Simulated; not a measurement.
**AlBrFH4N: two geometries relaxed**

Aim: relax the geometries before and after the reaction (ligand exchange), and see whether they are two minima and how far apart in energy. Meant to form: Al1–Br7, H8–N2; to break: Al1–N2, H8–Br7. The start is a guess near the saddle point, from which both ends are pulled out.

All numbers below are computed with an electronic-structure code (RKS revPBE/def2-SVP).

## 1. The starting structure

Bond lengths: Al1–N2 2.270 Å, N2–H3 1.060 Å, N2–H4 1.060 Å, Al1–H5 1.560 Å, Al1–F6 1.690 Å, Al1–Br7 2.710 Å, Br7–H8 1.779 Å. Angles: Al1–N2–H3 120.0°, Al1–N2–H4 120.0°, H3–N2–H4 120.0°, N2–Al1–H5 120.0°, N2–Al1–F6 120.0°, N2–Al1–Br7 71.6°, H5–Al1–F6 120.0°, H5–Al1–Br7 105.4°, F6–Al1–Br7 92.8°, Al1–Br7–H8 61.8°.

Coordinates:

```xyz
8

Al    0.0000    0.0000    0.0000
N     0.0000    0.0000    2.2700
H    -0.8770   -0.2713    2.8000
H     0.8770    0.2713    2.8000
H     1.3510    0.0000   -0.7800
F    -1.4635    0.0000   -0.8450
Br   -0.3390    2.5493    0.8545
H    -0.1688    1.2694    2.0782
```

## 2. A restrained relaxation towards end A

Springs on the bonds that form and break draw the guess towards this end; the thresholds are loose.

input.yaml reads:

```yaml
crystal:
  periodic: [false, false, false]
  atoms:
    - { symbol: Al, position_ang: [0.0, 0.0, 0.0] }
    - { symbol: "N", position_ang: [0.0, 0.0, 2.27] }
    - { symbol: H, position_ang: [-0.877, -0.2713, 2.8] }
    - { symbol: H, position_ang: [0.877, 0.2713, 2.8] }
    - { symbol: H, position_ang: [1.351, 0.0, -0.78] }
    - { symbol: F, position_ang: [-1.4635, 0.0, -0.845] }
    - { symbol: Br, position_ang: [-0.339, 2.5493, 0.8545] }
    - { symbol: H, position_ang: [-0.1688, 1.2694, 2.0782] }
basis:
  gaussian: { orbitals: def2-SVP }
hamiltonian:
  xc: revpbe
relax:
  f_tol: 0.15
  max_steps: 25
  restrain:
    - { distance: [0, 6], at: 3.61, k: 30.0 }
    - { distance: [7, 1], at: 2.26, k: 30.0 }
    - { distance: [0, 1], at: 1.92, k: 30.0 }
    - { distance: [7, 6], at: 1.55, k: 30.0 }
output:
  orbitals: {}
```

Launch:

```sh
> dft run input.yaml --threads 2 --pin off --max-ram 3072MiB --backend cpu --events-out ev --progress --plain --runs-dir out
```

Output, shortened:

```text
Warning: RAYON_NUM_THREADS=2 ignored (pool sized by the plan → 2); use --threads N
[...]
Functional definition: revPBE
[...]
1090 factors; their error is unknown
[...]
mean field -80895.20635731 eV, -2972.8440008907 hartree, gradient 1.9e-5 eV, S^2 0.000000; 0 other end points of the search recorded, 0 dependent functions left out
[...]
reference -80895.20640747 eV, -2972.8440027343 hartree; 34, 34 occupied and 64, 64 virtual orbitals, 1090 factors
relax step   1: F+E_penalty+E_count = -80895.20635731 eV  Δ(F+E_penalty+E_count) = +0.000e0 eV  max|allowed force component| = 2.313e0 eV/Å  E_restraint = 28.74643873 eV  max|allowed force component, restraints' pulls added| = 3.116e1 eV/Å  Δτ_max = 0.0000 Å  (28 SCF iters, accepted)
[...]
relax step   7: F+E_penalty+E_count = -80895.46690309 eV  Δ(F+E_penalty+E_count) = -3.912e-2 eV  max|allowed force component| = 1.389e0 eV/Å  E_restraint = 0.03831585 eV  max|allowed force component, restraints' pulls added| = 2.157e-1 eV/Å  Δτ_max = 0.1207 Å  (28 SCF iters, accepted)
[...]
relax step   8: F+E_penalty+E_count = -80895.47516163 eV  Δ(F+E_penalty+E_count) = -8.259e-3 eV  max|allowed force component| = 1.309e0 eV/Å  E_restraint = 0.04364922 eV  max|allowed force component, restraints' pulls added| = 2.520e-2 eV/Å  Δτ_max = 0.0521 Å  (28 SCF iters, accepted)
  distance Al 0 - Br 6 = 3.6087 Å
  distance H 7 - N 1 = 2.2499 Å
  distance Al 0 - N 1 = 1.8781 Å
  distance H 7 - Br 6 = 1.5176 Å
1090 factors; their error is unknown
mean field -80895.47516163 eV, -2972.8538792673 hartree, gradient 2.2e-5 eV, S^2 0.000000; 1 other end points of the search recorded, 0 dependent functions left out
[...]
reference -80895.47521330 eV, -2972.8538811663 hartree; 34, 34 occupied and 64, 64 virtual orbitals, 1090 factors
Total energy: -80895.47521330 eV, -2972.8538811663 hartree
Atom 0 at     0.035591    -0.163054     0.181170 Å, force    -0.006639     0.023897     1.278472 eV/Å
Atom 1 at    -0.000632    -0.198147     2.058567 Å, force    -0.012937     0.326213    -1.309207 eV/Å
Atom 2 at    -0.823931    -0.485659     2.595398 Å, force    -0.016087     0.008118     0.010220 eV/Å
Atom 3 at     0.839201    -0.254113     2.641650 Å, force     0.011666    -0.010929    -0.008544 eV/Å
Atom 4 at     1.384678    -0.034605    -0.632752 Å, force     0.004398     0.003698     0.004973 eV/Å
Atom 5 at    -1.444928    -0.389155    -0.587373 Å, force    -0.018548    -0.017025    -0.001265 eV/Å
Atom 6 at    -0.358878     3.314506     1.060866 Å, force     0.076847    -0.867961     0.504307 eV/Å
Atom 7 at    -0.251401     2.028927     1.860173 Å, force    -0.038699     0.533990    -0.478957 eV/Å
Dipole moment:     0.255091    -0.358587     0.459604 e Å
```

Run time: 16 s. Hardware: 2 threads of Arm Neoverse V1, shared host; peak memory 0.15 GiB.

Step by step:

```csv
step,energy from step 1 (eV),largest force component (eV/Å)
1,0.0000,2.3133
2,0.6334,1.9550
3,0.7824,1.7652
4,0.3703,1.5753
5,-0.0720,1.0691
6,-0.2214,1.1485
7,-0.2605,1.3891
8,-0.2688,1.3092
```

Step 1 is the start. Energies and forces in the table leave out the springs, which the log lists apart; the run stops on the force with the springs' pull added.

After: Bond lengths: Al1–N2 1.878 Å, N2–H3 1.024 Å, N2–H4 1.024 Å, Al1–H5 1.581 Å, Al1–F6 1.683 Å, Br7–H8 1.518 Å. Angles: Al1–N2–H3 123.0°, Al1–N2–H4 123.7°, H3–N2–H4 110.2°, N2–Al1–H5 122.2°, N2–Al1–F6 115.9°, H5–Al1–F6 121.8°.

Pairs that crossed the distance rule for bonds on the way: moved apart Al1–Br7.

## 3. Relaxing end A

It starts where the restrained run ended.

input.yaml reads:

```yaml
crystal:
  periodic: [false, false, false]
  atoms:
    - { symbol: Al, position_ang: [0.035591, -0.163054, 0.18117] }
    - { symbol: "N", position_ang: [-0.000632, -0.198147, 2.058567] }
    - { symbol: H, position_ang: [-0.823931, -0.485659, 2.595398] }
    - { symbol: H, position_ang: [0.839201, -0.254113, 2.64165] }
    - { symbol: H, position_ang: [1.384678, -0.034605, -0.632752] }
    - { symbol: F, position_ang: [-1.444928, -0.389155, -0.587373] }
    - { symbol: Br, position_ang: [-0.358878, 3.314506, 1.060866] }
    - { symbol: H, position_ang: [-0.251401, 2.028927, 1.860173] }
basis:
  gaussian: { orbitals: def2-SVP }
hamiltonian:
  xc: revpbe
relax:
  f_tol: 0.03
  max_steps: 50
```

Launch:

```sh
> dft run input.yaml --threads 2 --pin off --max-ram 3072MiB --backend cpu --events-out ev --progress --plain --runs-dir out
```

Output, shortened:

```text
Warning: RAYON_NUM_THREADS=2 ignored (pool sized by the plan → 2); use --threads N
[...]
[... 1 set-up line as earlier in the session ...]
[...]
1090 factors; their error is unknown
[...]
mean field -80895.47515020 eV, -2972.8538788473 hartree, gradient 3.2e-5 eV, S^2 0.000000; 0 other end points of the search recorded, 0 dependent functions left out
[...]
reference -80895.47520126 eV, -2972.8538807238 hartree; 34, 34 occupied and 64, 64 virtual orbitals, 1090 factors
relax step   1: F+E_penalty+E_count = -80895.47515020 eV  Δ(F+E_penalty+E_count) = +0.000e0 eV  max|allowed force component| = 1.309e0 eV/Å  Δτ_max = 0.0000 Å  (28 SCF iters, accepted)
[...]
relax step   5: F+E_penalty+E_count = -80896.12997500 eV  Δ(F+E_penalty+E_count) = -2.873e-1 eV  max|allowed force component| = 1.787e0 eV/Å  Δτ_max = 0.0968 Å  (29 SCF iters, accepted)
[...]
reference -80897.47518293 eV, -2972.9273786945 hartree; 34, 34 occupied and 64, 64 virtual orbitals, 1090 factors
Total energy: -80897.47518293 eV, -2972.9273786945 hartree
Atom 0 at    -0.025697     0.604640     0.093198 Å, force     0.005209     0.006772     0.006653 eV/Å
Atom 1 at    -0.039980     0.191103     2.131797 Å, force    -0.009106    -0.004871    -0.005091 eV/Å
Atom 2 at    -0.769025    -0.511843     2.328361 Å, force    -0.000162     0.003046    -0.000063 eV/Å
Atom 3 at     0.850279    -0.171076     2.503287 Å, force     0.004677    -0.003728     0.000423 eV/Å
Atom 4 at     1.355107     0.004729    -0.432795 Å, force     0.011188    -0.000508    -0.004650 eV/Å
Atom 5 at    -1.445557    -0.253733    -0.294164 Å, force    -0.009474    -0.003193     0.004527 eV/Å
Atom 6 at    -0.267635     2.913913     0.182273 Å, force    -0.001589    -0.000293    -0.001844 eV/Å
Atom 7 at    -0.277793     1.040968     2.665742 Å, force    -0.000744     0.002776     0.000046 eV/Å
Dipole moment:     0.218324    -0.463302     1.181673 e Å
```

It took 31 s on 2 threads of Arm Neoverse V1, shared host; peak memory 0.15 GiB.

The steps of the relaxation:

```csv
step,energy from step 1 (eV),largest force component (eV/Å)
1,0.0000,1.3091
2,-0.1348,0.3997
3,-0.2005,0.9334
4,-0.3675,1.5458
5,-0.6548,1.7871
6,-1.0437,1.8715
7,-1.4695,1.0983
8,-1.7818,1.4745
9,-1.9222,0.3262
10x,-1.8993,1.5729
11,-1.9705,0.2443
12,-1.9901,0.1349
13,-1.9964,0.1945
14,-1.9993,0.0884
15,-1.9998,0.0313
16,-2.0000,0.0112
```

Step 1 is the start. 1 step was tried and not accepted (marked x).

After: Bond lengths: Al1–N2 2.080 Å, N2–H3 1.032 Å, N2–H4 1.030 Å, Al1–H5 1.595 Å, Al1–F6 1.704 Å, Al1–Br7 2.324 Å, N2–H8 1.031 Å. Angles: Al1–N2–H3 109.1°, Al1–N2–H4 114.7°, Al1–N2–H8 110.2°, H3–N2–H4 107.6°, H3–N2–H8 107.4°, H4–N2–H8 107.6°, N2–Al1–H5 104.7°, N2–Al1–F6 96.7°, N2–Al1–Br7 99.2°, H5–Al1–F6 117.2°, H5–Al1–Br7 118.5°, F6–Al1–Br7 115.0°.

Pairs that crossed the distance rule for bonds on the way: came closer Al1–Br7, N2–H8; moved apart Br7–H8.

(Continued in part 2 of 2.)
